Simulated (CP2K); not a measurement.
Crystal: NiMoIrPdW.

```
Ni Mo Pd Ir W
1.0
     4.11705    0.00000    0.00000
    -2.05853    3.56547    0.00000
     0.00000    0.00000    5.44580
Ni Mo Pd Ir W
1 1 1 1 1
Direct
  0.00000 0.00000 0.95775
  0.66667 0.33333 0.96161
  0.66667 0.33333 0.46295
  0.33333 0.66667 0.72572
  0.33333 0.66667 0.23642
```

The cell was built by a generator and needn't be a form met in nature.

Base run:

| Item | Value |
| --- | --- |
| Program | CP2K 2026.2 |
| Functional | RPBE |
| Potentials or basis | GTH_POTENTIALS Ni GTH-PBE-q18, Pd GTH-PBE-q18, Ir GTH-PBE-q17, W GTH-PBE-q14; POTENTIAL_UZH Mo GTH-PBE-q14; TZVP-MOLOPT-SR-GTH, TZVP-MOLOPT-PBE-GTH basis |
| Density cutoff | 13606 eV |
| k mesh | 8 × 8 × 5 |
| Occupations | fermi-dirac, width 0.05 eV |
| Spin | collinear spin, ferromagnetic start |
| Starting moments | [1.0, 1.0, 0.0, 0.6, 0.0] μB |

Its results: pressure 3.7 GPa.

**Question.** After a change of settings the same cell gave: pressure -4.8 GPa. Which change was it?
A. functional from RPBE to LDA
B. functional from RPBE to vdW-DF-cx
C. functional from RPBE to r2SCAN
D. functional from RPBE to PBEsol

**Answer.** C.

Caveats: the potentials were made for another functional, which shifts forces and pressure; the basis of atomic orbitals isn't converged, which shifts pressures, moduli and gaps.

Runs at the PBE level aren't shown here.

Wall time of the runs with 5 atoms in the input: vdW-DF-cx band structure, 12 min; LDA band structure, 18 min; RPBE band structure, 20 min; PBEsol band structure, 21 min; r2SCAN band structure, 36 min. They ran on 4 threads of Arm Neoverse N1 or Intel Xeon 6975P-C (Granite Rapids). The times give a sense of scale, and aren't a controlled comparison. The hosts were shared with other jobs.
